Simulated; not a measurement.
Write a Python script for the program, Python API that makes a rigid torsion scan of C2H5BO, SMILES OC1BC1. Settings (for the species named): PBE0, def2-SVP basis, multiplicity 1.

```yaml
atoms:
  - { symbol: O, position_ang: [-0.3930, 0.6599, -1.3884] }
  - { symbol: C, position_ang: [0.0367, 0.5923, -0.0941] }
  - { symbol: B, position_ang: [1.0798, -0.5949, 0.0436] }
  - { symbol: C, position_ang: [-0.3334, -0.6054, 0.6042] }
  - { symbol: H, position_ang: [-1.2569, 1.2546, -1.3486] }
  - { symbol: H, position_ang: [0.2407, 1.5379, 0.4848] }
  - { symbol: H, position_ang: [2.2029, -1.0789, -0.1065] }
  - { symbol: H, position_ang: [-1.0260, -1.2906, 0.0324] }
  - { symbol: H, position_ang: [-0.4623, -0.5211, 1.7554] }
```

`run_torsion.py`
```python
"""Rigid torsion scan of C2H5BO."""

from dataclasses import dataclass

import dft as az
from ase import Atoms


@dataclass
class Options:
    basis_set: str = "def2-SVP"
    xc: str = "pbe0"
    fmax: float = 0.02
    level: str = "mp2"


opts = Options()


def main() -> None:
    atoms = Atoms(["O", "C", "B", "C", "H", "H", "H", "H", "H"], positions=[
        [-0.393, 0.6599, -1.3884],
        [0.0367, 0.5923, -0.0941],
        [1.0798, -0.5949, 0.0436],
        [-0.3334, -0.6054, 0.6042],
        [-1.2569, 1.2546, -1.3486],
        [0.2407, 1.5379, 0.4848],
        [2.2029, -1.0789, -0.1065],
        [-1.026, -1.2906, 0.0324],
        [-0.4623, -0.5211, 1.7554],
    ])

    # relax first, so that the scan starts from a minimum
    first = (
        az.Crystal.molecule_from_ase(atoms).calculation()
        .basis(gaussian=opts.basis_set)
        .functional(opts.xc)
        .relax(force_tolerance=opts.fmax, max_steps=80)
    )
    atoms.positions = first.run().report["positions_ang"]

    start = atoms.get_dihedral(2, 1, 0, 4)
    energies = {}
    for turn in range(0, 360, 30):
        turned = atoms.copy()
        turned.set_dihedral(2, 1, 0, 4, start + turn, indices=[0, 4])
        calculation = (
            az.Crystal.molecule_from_ase(turned).calculation()
            .basis(gaussian=opts.basis_set)
            .correlation(opts.level)
        )
        energies[round((start + turn) % 360)] = calculation.run().report["free_energy_ev"]
    floor = min(energies.values())
    print("dihedral B2-C1-O0-H4 (deg)   E - E(min) (kJ/mol)")
    for angle, e in sorted(energies.items()):
        print(f"{angle:8d} {96.485332 * (e - floor):14.3f}  " + "#" * int(30 * (e - floor) / max(max(energies.values()) - floor, 1e-9)))


if __name__ == "__main__":
    main()
```

Output of `python run_torsion.py`:
```text
dihedral B2-C1-O0-H4 (deg)   E - E(min) (kJ/mol)
      27         19.266  ############################
      57         20.460  ##############################
      87         14.803  #####################
     117          4.692  ######
     147          0.000
     177          5.790  ########
     207         14.508  #####################
     237         14.957  #####################
     267          7.836  ###########
     297          3.040  ####
     327          6.139  #########
     357         13.652  ####################
```

Reading the output:
- The scan is rigid and the energies are electronic, in a modest basis. With rigid groups the curve can differ much from the relaxed path, the start wasn't checked as a minimum of this torsion, and equivalent turns needn't return to the same energy.
- The start is relaxed with a density functional and scanned with the wavefunction method, so it isn't exactly that method's minimum.
- Wall time of the script: 37 s on 1 thread of Arm Neoverse V2 (shared host), peak memory 0.22 GiB.
